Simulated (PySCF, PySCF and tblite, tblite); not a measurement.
# C₇H₉NO: a path driven as rotation about a bond, and NMR exchange

Aim: the barrier and rate of rotation about a bond in C₇H₉NO (`CNc1cccc(O)c1`), and what it does to NMR lines.

Programs: PySCF 2.14.0 with density-fitted response routines of our own, and tblite 0.8.0. All values are computed, except where a source is named. Atoms count from 0 throughout.

### 1 The starting structure

18 atoms, charge 0, multiplicity 1; geometry from: force field or distance geometry start.

Bonds of the start (Å): C0–H10 1.08, C0–H11 1.10, C0–H9 1.09, C0–N1 1.45, C2–C3 1.40, C2–C8 1.40, C3–C4 1.40, C3–H13 1.10, C4–C5 1.40, C4–H14 1.08, C5–C6 1.40, C5–H15 1.08, C6–C8 1.40, C6–O7 1.36, C8–H17 1.08, N1–C2 1.38, N1–H12 1.02, O7–H16 0.98.

### 2 GFN2-xTB relaxation, start minimum

Job settings and geometry (Å):

```
{"job": {"xc": "GFN2-xTB", "basis": "xTB", "kind": "relax"}, "charge": 0, "multiplicity": 1}
C      2.723900     0.666400    -0.288000
N      1.878100    -0.140600     0.570700
C      0.517700    -0.234600     0.329700
C     -0.224400    -1.239700     0.952200
C     -1.611000    -1.357100     0.813400
C     -2.303000    -0.428000     0.027700
C     -1.588400     0.609500    -0.572400
O     -2.214900     1.558100    -1.318000
C     -0.202000     0.713200    -0.413400
H      2.617400     0.361200    -1.329600
H      3.760400     0.545000     0.002800
H      2.471100     1.729500    -0.187800
H      2.281800    -1.057500     0.779800
H      0.292400    -1.971000     1.588900
H     -2.150600    -2.151100     1.302800
H     -3.375700    -0.516400    -0.070600
H     -3.172400     1.367800    -1.315300
H      0.290600     1.551500    -0.884500
```

Run with:

```console
$ OMP_NUM_THREADS=1 python ens_run.py task.json out
```

One launch serves the whole session.

What it wrote:

```text
step      E/eV     max force
  0    -722.55252    1.204
  1    -722.58814    0.515
  2    -722.59993    0.315
  3    -722.61069    0.175
  4    -722.61414    0.174
  5    -722.61863    0.134
  6    -722.62171    0.129
  7    -722.62426    0.105
  8    -722.62540    0.072
  9    -722.62600    0.056
 10    -722.62645    0.050
 11    -722.62692    0.047
 12    -722.62733    0.050
 13    -722.62764    0.035
 14    -722.62789    0.032
 15    -722.62813    0.038
 16    -722.62839    0.039
 17    -722.62865    0.037
 18    -722.62888    0.034
 19    -722.62906    0.036
 20    -722.62923    0.042
 21    -722.62939    0.032
 22    -722.62954    0.030
 23    -722.62964    0.026
 24    -722.62972    0.023
 25    -722.62979    0.020
 26    -722.62985    0.022
 27    -722.62990    0.018
 28    -722.62994    0.012
 29    -722.62997    0.011
 30    -722.62999    0.012
 31    -722.63001    0.009
 32    -722.63003    0.010
 33    -722.63004    0.010
 34    -722.63006    0.010
 35    -722.63007    0.007
 36    -722.63008    0.007
 37    -722.63008    0.006
 38    -722.63009    0.006
 39    -722.63009    0.006
 40    -722.63010    0.005
 41    -722.63011    0.007
 42    -722.63012    0.007
 43    -722.63012    0.008
 44    -722.63013    0.008
 45    -722.63015    0.009
 46    -722.63016    0.008
 47    -722.63018    0.008
 48    -722.63019    0.008
 49    -722.63020    0.008
 50    -722.63021    0.008
 51    -722.63022    0.007
 52    -722.63023    0.006
 53    -722.63024    0.004
 54    -722.63024    0.005
 55    -722.63024    0.005
 56    -722.63025    0.005
 57    -722.63025    0.004
 58    -722.63025    0.004
 59    -722.63025    0.004
 60    -722.63026    0.004
 61    -722.63026    0.003
 62    -722.63026    0.004
 63    -722.63026    0.004
 64    -722.63027    0.005
 65    -722.63027    0.004
 66    -722.63027    0.003
 67    -722.63027    0.004
 68    -722.63028    0.003
 69    -722.63028    0.003
 70    -722.63028    0.003
```

Relaxing gained 0.078 eV and moved the atoms by 0.05 Å on average (rms).

### 3 Relaxed scan, rotation

Job settings and geometry (Å):

```
{"job": {"xc": "GFN2-xTB", "basis": "xTB", "coordinate": [["t", [3, 2, 1, 0], 0.25], ["t", [3, 2, 1, 12], 0.25], ["t", [8, 2, 1, 0], 0.25], ["t", [8, 2, 1, 12], 0.25]], "kind": "drive"}, "charge": 0, "multiplicity": 1}
C      2.703917     0.668452    -0.290457
N      1.853403    -0.164057     0.522504
C      0.494494    -0.246159     0.322949
C     -0.225246    -1.271672     0.948873
C     -1.594615    -1.344947     0.819990
C     -2.286854    -0.410865     0.066805
C     -1.581198     0.606747    -0.560825
O     -2.205761     1.553242    -1.321157
C     -0.201425     0.689880    -0.438151
H      2.641837     0.423318    -1.358411
H      3.733813     0.543641     0.037683
H      2.428097     1.715555    -0.158551
H      2.276878    -1.016407     0.855737
H      0.305318    -2.005869     1.538022
H     -2.136429    -2.141834     1.308144
H     -3.361907    -0.471392    -0.034957
H     -3.155259     1.384064    -1.323837
H      0.302177     1.494621    -0.946017
```

What it wrote:

```text
point  coordinate     E/eV
  0     16.200     -722.60547
  1     30.900     -722.53899
  2     45.800     -722.44754
  3     60.900     -722.35493
  4     76.300     -722.29577
  5     91.800     -722.29328
  6    107.100     -722.33585
  7    122.300     -722.40657
  8    137.300     -722.48802
  9    152.100     -722.55488
 10    166.800     -722.59491
 11    181.600     -722.62422
```

The highest point is number 5, 7.2 kcal/mol above the first.

### 4 Nudged elastic band, leg 1

Changed since step 3:

```diff
@@ -1,2 +1,2 @@
-{"job": {"xc": "GFN2-xTB", "basis": "xTB", "coordinate": [["t", [3, 2, 1, 0], 0.25], ["t", [3, 2, 1, 12], 0.25], ["t", [8, 2, 1, 0], 0.25], ["t", [8, 2, 1, 12], 0.25]], "kind": "drive"}, "charge": 0, "multiplicity": 1}
+{"job": {"xc": "GFN2-xTB", "basis": "xTB", "kind": "neb"}, "charge": 0, "multiplicity": 1}
 C      2.703917     0.668452    -0.290457
```

What it wrote:

```text
image   E - E0 / eV
  0       0.0000
  1       0.1279
  2       0.3336
  3       0.2942
  4       0.1447
  5       0.0455
  6       0.0048
```

The highest point is number 2, 7.7 kcal/mol above the first.

### 5 Saddle search, leg 1

Job settings and geometry (Å):

```
{"job": {"xc": "GFN2-xTB", "basis": "xTB", "kind": "saddle"}, "charge": 0, "multiplicity": 1}
C      2.644529     0.740081     0.115030
N      1.934068    -0.523492     0.100702
C      0.513869    -0.428995     0.076162
C     -0.189549    -1.186453     1.007005
C     -1.565841    -1.103278     1.074514
C     -2.262320    -0.275621     0.211673
C     -1.569135     0.474137    -0.729482
O     -2.203173     1.291161    -1.617072
C     -0.182121     0.401453    -0.791840
H      2.618481     1.303651    -0.827243
H      3.686406     0.541732     0.368575
H      2.207169     1.356778     0.899572
H      2.276252    -1.126904    -0.639796
H      0.365206    -1.822565     1.677033
H     -2.104607    -1.682330     1.809947
H     -3.341279    -0.208859     0.269064
H     -3.156087     1.253097    -1.471553
H      0.328133     0.996407    -1.532290
```

What it wrote:

```text
step      E/eV     max force
  0    -722.29671   0.0471
  1    -722.29344   0.1272
  2    -722.29603   0.0409
  3    -722.29429   0.0604
  4    -722.29205   0.0843
  5    -722.28939   0.1178
  6    -722.28892   0.0446
  7    -722.28890   0.0206
  8    -722.28891   0.0041
  9    -722.28892   0.0014
lowest wavenumbers (cm-1): -123.3 136.1 183.0 215.3 266.7 341.0
```

Point group C1; 1 imaginary mode, 123i cm⁻¹, carried by C0, N1, H11, H9. Steps downhill from it reached both ends.

### 6 Saddle search, other pyramid

Job settings and geometry (Å):

```
{"job": {"xc": "GFN2-xTB", "basis": "xTB", "kind": "saddle"}, "charge": 0, "multiplicity": 1}
C      2.428237    -1.906937    -0.078728
N      1.939513    -0.545424     0.053236
C      0.515203    -0.430563     0.067800
C     -0.181161    -1.147834     1.033519
C     -1.559228    -1.063857     1.098236
C     -2.256860    -0.265695     0.209188
C     -1.566891     0.452449    -0.759376
O     -2.204864     1.247144    -1.663789
C     -0.182099     0.367102    -0.829013
H      2.169201    -2.568762     0.759008
H      3.513279    -1.874567    -0.171608
H      2.012416    -2.331644    -0.992090
H      2.330314    -0.118334     0.888683
H      0.372207    -1.764855     1.722763
H     -2.099719    -1.621520     1.848661
H     -3.335709    -0.198933     0.262507
H     -3.156459     1.217007    -1.508509
H      0.328539     0.928797    -1.596410
```

What it wrote:

```text
step      E/eV     max force
  0    -722.22263   0.5692
  1    -722.27245   0.1144
  2    -722.27588   0.0414
  3    -722.27599   0.0134
  4    -722.27599   0.0067
  5    -722.27600   0.0051
  6    -722.27600   0.0000
lowest wavenumbers (cm-1): -120.1 138.6 184.0 215.0 273.1 322.3
```

Point group C1; 1 imaginary mode, 120i cm⁻¹, carried by C0, N1, H11, H9. Steps downhill from it reached both ends.

### 7 Shieldings, start: BHandHLYP/pcSseg-1

Job settings and geometry (Å):

```
{"job": {"kind": "nmr", "xc": "BHandHLYP", "basis": "pcSseg-1", "pop": false}, "charge": 0, "multiplicity": 1}
C      2.703917     0.668452    -0.290457
N      1.853403    -0.164057     0.522504
C      0.494494    -0.246159     0.322949
C     -0.225246    -1.271672     0.948873
C     -1.594615    -1.344947     0.819990
C     -2.286854    -0.410865     0.066805
C     -1.581198     0.606747    -0.560825
O     -2.205761     1.553242    -1.321157
C     -0.201425     0.689880    -0.438151
H      2.641837     0.423318    -1.358411
H      3.733813     0.543641     0.037683
H      2.428097     1.715555    -0.158551
H      2.276878    -1.016407     0.855737
H      0.305318    -2.005869     1.538022
H     -2.136429    -2.141834     1.308144
H     -3.361907    -0.471392    -0.034957
H     -3.155259     1.384064    -1.323837
H      0.302177     1.494621    -0.946017
```

What it wrote:

```text
coarse grid: 15336 points
cycle   1  E = -401.7103768512  dE =  2.000e+00  |g| = 5.939e-01  |ddm| = 4.101e+00
cycle   2  E = -401.7388485520  dE = -2.847e-02  |g| = 5.357e-01  |ddm| = 1.081e+00
cycle   3  E = -401.7880281654  dE = -4.918e-02  |g| = 7.713e-02  |ddm| = 4.733e-01
cycle   4  E = -401.7889555805  dE = -9.274e-04  |g| = 3.409e-02  |ddm| = 8.106e-02
cycle   5  E = -401.7892199978  dE = -2.644e-04  |g| = 4.677e-03  |ddm| = 3.615e-02
cycle   6  E = -401.7892248058  dE = -4.808e-06  |g| = 1.634e-03  |ddm| = 5.367e-03
final grid: 149008 points
cycle   7  E = -401.8424681739  dE = -2.235e-05  |g| = 3.391e-03  |ddm| = 2.415e-02
cycle   8  E = -401.8424688301  dE = -6.562e-07  |g| = 3.039e-03  |ddm| = 6.152e-03
cycle   9  E = -401.8424710312  dE = -2.201e-06  |g| = 4.672e-04  |ddm| = 2.898e-03
cycle  10  E = -401.8424710733  dE = -4.210e-08  |g| = 1.561e-04  |ddm| = 5.272e-04
cycle  11  E = -401.8424710792  dE = -5.855e-09  |g| = 3.044e-05  |ddm| = 2.025e-04
cycle  12  E = -401.8424710794  dE = -2.329e-10  |g| = 1.270e-05  |ddm| = 4.345e-05
converged SCF energy = -401.8424710794

GIAO shielding tensors (ppm)
atom      isotropic    diamagn.    paramagn.     s11        s22        s33       span
  0 C      154.938     242.687     -87.748    132.697    150.104    182.013     49.316
  1 N      195.236     324.910    -129.674    155.425    174.775    255.508    100.084
  2 C       25.949     254.331    -228.382    -63.975     -6.789    148.609    212.584
  3 C       74.469     254.996    -180.527    -14.142     75.970    161.580    175.722
  4 C       47.241     254.790    -207.549    -69.096     36.286    174.534    243.630
  5 C       79.862     258.912    -179.050     -2.050     83.536    158.099    160.148
  6 C       17.276     253.449    -236.174    -84.770     14.707    121.890    206.660
  7 O      220.066     387.781    -167.715    171.959    221.860    266.379     94.420
  8 C       86.106     254.815    -168.709     12.945     74.311    171.060    158.116
  9 H       29.161      29.036       0.125     25.344     26.559     35.580     10.236
 10 H       28.961      27.119       1.842     24.040     27.323     35.519     11.478
 11 H       28.815      29.196      -0.381     24.757     26.789     34.899     10.142
 12 H       28.852      35.022      -6.170     18.826     30.456     37.274     18.447
 13 H       25.723      33.040      -7.317     21.580     26.185     29.405      7.825
 14 H       24.664      30.077      -5.413     21.388     25.555     27.048      5.661
 15 H       25.898      31.622      -5.723     22.175     27.074     28.446      6.270
 16 H       27.730      30.355      -2.626     19.441     26.291     37.456     18.015
 17 H       25.678      33.535      -7.857     20.701     25.120     31.214     10.513
```

It took 21 s on 1 thread of INTEL XEON PLATINUM 8581C at 2.30GHz, shared host; peak memory 0.88 GiB.

In short: HOMO -6.53 eV, LUMO 1.31 eV; dipole 1.27 D.

### 8 Shieldings, saddle of leg 1: BHandHLYP/pcSseg-1

Job settings and geometry (Å):

```
{"job": {"kind": "nmr", "xc": "BHandHLYP", "basis": "pcSseg-1", "pop": false}, "charge": 0, "multiplicity": 1}
C      2.642655     0.719971     0.173013
N      1.939513    -0.545424     0.053236
C      0.515203    -0.430563     0.067800
C     -0.181161    -1.147834     1.033519
C     -1.559228    -1.063857     1.098236
C     -2.256860    -0.265695     0.209188
C     -1.566891     0.452449    -0.759376
O     -2.204864     1.247144    -1.663789
C     -0.182099     0.367102    -0.829013
H      2.476044     1.416122    -0.660370
H      3.710152     0.514013     0.243884
H      2.318899     1.204321     1.093937
H      2.239779    -1.028245    -0.789277
H      0.372207    -1.764855     1.722763
H     -2.099719    -1.621520     1.848661
H     -3.335709    -0.198933     0.262507
H     -3.156459     1.217007    -1.508509
H      0.328539     0.928797    -1.596410
```

What it wrote:

```text
coarse grid: 15336 points
cycle   1  E = -401.7005898464  dE =  1.928e+00  |g| = 5.984e-01  |ddm| = 4.076e+00
cycle   2  E = -401.7267302413  dE = -2.614e-02  |g| = 5.464e-01  |ddm| = 1.075e+00
cycle   3  E = -401.7777444686  dE = -5.101e-02  |g| = 8.096e-02  |ddm| = 4.817e-01
cycle   4  E = -401.7788457713  dE = -1.101e-03  |g| = 3.222e-02  |ddm| = 8.058e-02
cycle   5  E = -401.7790877431  dE = -2.420e-04  |g| = 5.986e-03  |ddm| = 3.595e-02
cycle   6  E = -401.7790955637  dE = -7.821e-06  |g| = 2.256e-03  |ddm| = 8.025e-03
final grid: 149008 points
cycle   7  E = -401.8320406803  dE = -2.141e-05  |g| = 3.751e-03  |ddm| = 2.482e-02
cycle   8  E = -401.8320401979  dE =  4.824e-07  |g| = 3.988e-03  |ddm| = 6.995e-03
cycle   9  E = -401.8320442128  dE = -4.015e-06  |g| = 5.593e-04  |ddm| = 3.952e-03
cycle  10  E = -401.8320442928  dE = -8.000e-08  |g| = 1.518e-04  |ddm| = 7.188e-04
cycle  11  E = -401.8320442994  dE = -6.539e-09  |g| = 2.952e-05  |ddm| = 2.316e-04
cycle  12  E = -401.8320442996  dE = -2.419e-10  |g| = 1.336e-05  |ddm| = 4.188e-05
converged SCF energy = -401.8320442996

GIAO shielding tensors (ppm)
atom      isotropic    diamagn.    paramagn.     s11        s22        s33       span
  0 C      146.671     243.012     -96.341    122.973    135.866    181.173     58.200
  1 N      216.370     321.617    -105.247    174.303    210.984    263.822     89.519
  2 C       23.615     256.266    -232.651    -80.361      8.521    142.685    223.045
  3 C       55.499     249.273    -193.774    -43.282     50.943    158.834    202.116
  4 C       48.422     256.365    -207.943    -65.908     35.579    175.594    241.502
  5 C       69.205     258.737    -189.532    -18.221     66.922    158.914    177.135
  6 C       19.488     255.451    -235.963    -79.791     15.490    122.766    202.557
  7 O      222.649     387.956    -165.306    178.348    223.429    266.171     87.823
  8 C       66.407     252.870    -186.462    -18.414     52.003    165.633    184.047
  9 H       28.866      29.834      -0.968     23.514     28.299     34.785     11.271
 10 H       28.912      27.469       1.443     24.105     26.820     35.810     11.705
 11 H       29.416      29.427      -0.011     25.658     27.618     34.971      9.312
 12 H       30.228      33.398      -3.170     22.849     28.245     39.591     16.742
 13 H       24.665      32.048      -7.383     21.098     24.529     28.367      7.269
 14 H       24.493      30.157      -5.664     21.047     25.404     27.028      5.980
 15 H       25.322      31.597      -6.276     21.571     26.068     28.326      6.755
 16 H       27.694      30.493      -2.798     19.270     26.260     37.553     18.283
 17 H       24.673      32.964      -8.291     20.421     23.433     30.166      9.744
```

Run time: 21 s. Hardware: 1 thread of INTEL XEON PLATINUM 8581C at 2.30GHz, shared host; peak memory 1 GiB.

In short: HOMO -7.39 eV, LUMO 0.80 eV; dipole 1.02 D.

### 9 Shieldings, end: BHandHLYP/pcSseg-1

Job settings and geometry (Å):

```
{"job": {"kind": "nmr", "xc": "BHandHLYP", "basis": "pcSseg-1", "pop": false}, "charge": 0, "multiplicity": 1}
C      2.823759     0.053648     0.590276
N      1.829628     0.040463    -0.453030
C      0.480088    -0.004472    -0.187564
C     -0.028480    -0.390987     1.055554
C     -1.392936    -0.480916     1.246714
C     -2.280349    -0.191895     0.226209
C     -1.783038     0.197550    -1.012595
O     -2.607882     0.501685    -2.056886
C     -0.416952     0.293472    -1.214522
H      2.695288     0.890316     1.289063
H      3.808922     0.127812     0.134541
H      2.779594    -0.878961     1.154738
H      2.071214     0.558071    -1.284020
H      0.637402    -0.620795     1.870955
H     -1.774433    -0.779811     2.212249
H     -3.347698    -0.263760     0.385393
H     -3.525124     0.391178    -1.780006
H     -0.056326     0.600217    -2.184591
```

What it wrote:

```text
coarse grid: 15336 points
cycle   1  E = -401.7103548473  dE =  1.999e+00  |g| = 5.933e-01  |ddm| = 4.104e+00
cycle   2  E = -401.7386882908  dE = -2.833e-02  |g| = 5.350e-01  |ddm| = 1.054e+00
cycle   3  E = -401.7877507297  dE = -4.906e-02  |g| = 7.750e-02  |ddm| = 4.553e-01
cycle   4  E = -401.7886995134  dE = -9.488e-04  |g| = 3.390e-02  |ddm| = 8.005e-02
cycle   5  E = -401.7889629802  dE = -2.635e-04  |g| = 4.537e-03  |ddm| = 3.516e-02
cycle   6  E = -401.7889676006  dE = -4.620e-06  |g| = 1.526e-03  |ddm| = 5.122e-03
final grid: 149008 points
cycle   7  E = -401.8421062842  dE = -2.352e-05  |g| = 3.267e-03  |ddm| = 2.779e-02
cycle   8  E = -401.8421071893  dE = -9.051e-07  |g| = 2.741e-03  |ddm| = 5.884e-03
cycle   9  E = -401.8421089528  dE = -1.763e-06  |g| = 4.251e-04  |ddm| = 2.421e-03
cycle  10  E = -401.8421089833  dE = -3.049e-08  |g| = 1.625e-04  |ddm| = 4.395e-04
cycle  11  E = -401.8421089892  dE = -5.838e-09  |g| = 2.828e-05  |ddm| = 1.941e-04
cycle  12  E = -401.8421089893  dE = -1.889e-10  |g| = 1.503e-05  |ddm| = 4.215e-05
converged SCF energy = -401.8421089893

GIAO shielding tensors (ppm)
atom      isotropic    diamagn.    paramagn.     s11        s22        s33       span
  0 C      154.803     242.176     -87.373    132.231    149.888    182.290     50.059
  1 N      195.396     325.116    -129.720    155.554    173.419    257.215    101.661
  2 C       25.948     254.734    -228.785    -64.003     -6.709    148.558    212.561
  3 C       80.633     255.299    -174.666    -10.078     70.976    181.002    191.079
  4 C       46.638     254.536    -207.898    -70.335     35.344    174.905    245.240
  5 C       78.693     258.820    -180.127     -4.141     82.377    157.843    161.984
  6 C       17.967     255.381    -237.414    -82.918     14.718    122.102    205.020
  7 O      221.683     386.921    -165.238    175.881    222.608    266.560     90.679
  8 C       81.071     254.727    -173.657     10.800     79.175    153.237    142.437
  9 H       29.175      28.864       0.311     25.128     26.712     35.684     10.556
 10 H       28.960      27.056       1.904     24.086     27.300     35.494     11.408
 11 H       28.820      29.051      -0.231     24.775     26.644     35.040     10.265
 12 H       28.846      35.545      -6.699     18.728     30.809     37.001     18.273
 13 H       25.769      33.802      -8.033     21.145     25.917     30.245      9.100
 14 H       24.557      30.685      -6.128     21.261     25.219     27.191      5.930
 15 H       25.875      31.819      -5.944     22.192     27.013     28.420      6.228
 16 H       27.830      30.223      -2.392     19.530     26.416     37.544     18.014
 17 H       25.604      32.936      -7.331     21.025     25.441     30.346      9.321
```

Wall time 21 s (1 thread of INTEL XEON PLATINUM 8581C at 2.30GHz, shared host); peak memory 1 GiB.

In short: HOMO -6.57 eV, LUMO 1.21 eV; dipole 1.22 D.

### 10 Single-point energy: BHandHLYP/pcSseg-1

Job settings and geometry (Å):

```
{"job": {"kind": "sp", "xc": "BHandHLYP", "basis": "pcSseg-1", "pop": false}, "charge": 0, "multiplicity": 1}
C      2.448117    -1.880885    -0.128872
N      1.924170    -0.536313     0.031758
C      0.500099    -0.466997     0.131768
C     -0.229279    -1.163586     1.092139
C     -1.606675    -1.059166     1.121638
C     -2.271934    -0.264567     0.205132
C     -1.549221     0.435875    -0.752671
O     -2.155393     1.233010    -1.674650
C     -0.163684     0.329578    -0.786783
H      2.264094    -2.549309     0.724001
H      3.523620    -1.813627    -0.288942
H      1.990685    -2.321718    -1.014194
H      2.351773    -0.091471     0.839247
H      0.279265    -1.780192     1.818939
H     -2.172067    -1.598197     1.867813
H     -3.350929    -0.185651     0.233008
H     -3.111064     1.214969    -1.543450
H      0.394342     0.871821    -1.531804
```

What it wrote:

```text
coarse grid: 15336 points
cycle   1  E = -401.6999891518  dE =  1.929e+00  |g| = 5.996e-01  |ddm| = 4.078e+00
cycle   2  E = -401.7267294937  dE = -2.674e-02  |g| = 5.462e-01  |ddm| = 1.068e+00
cycle   3  E = -401.7773764529  dE = -5.065e-02  |g| = 8.040e-02  |ddm| = 4.753e-01
cycle   4  E = -401.7784171565  dE = -1.041e-03  |g| = 3.262e-02  |ddm| = 8.330e-02
cycle   5  E = -401.7786606038  dE = -2.434e-04  |g| = 6.023e-03  |ddm| = 3.646e-02
cycle   6  E = -401.7786682721  dE = -7.668e-06  |g| = 2.088e-03  |ddm| = 6.997e-03
final grid: 149008 points
cycle   7  E = -401.8318384408  dE = -2.099e-05  |g| = 3.665e-03  |ddm| = 2.139e-02
cycle   8  E = -401.8318382311  dE =  2.097e-07  |g| = 3.775e-03  |ddm| = 6.486e-03
cycle   9  E = -401.8318418055  dE = -3.574e-06  |g| = 5.374e-04  |ddm| = 3.540e-03
cycle  10  E = -401.8318418762  dE = -7.068e-08  |g| = 1.501e-04  |ddm| = 6.601e-04
cycle  11  E = -401.8318418823  dE = -6.092e-09  |g| = 3.474e-05  |ddm| = 2.270e-04
cycle  12  E = -401.8318418826  dE = -2.748e-10  |g| = 1.343e-05  |ddm| = 4.511e-05
converged SCF energy = -401.8318418826
```

Run time: 9.8 s. Hardware: 1 thread of INTEL XEON PLATINUM 8581C at 2.30GHz, shared host; peak memory 0.7 GiB.

In short: HOMO -7.37 eV, LUMO 0.91 eV; dipole 2.09 D.

(Part 1 of 2 ends here.)

Hardware used for the timed runs behind this: one thread of Intel Xeon Platinum 8581C. The machines were shared with other jobs.
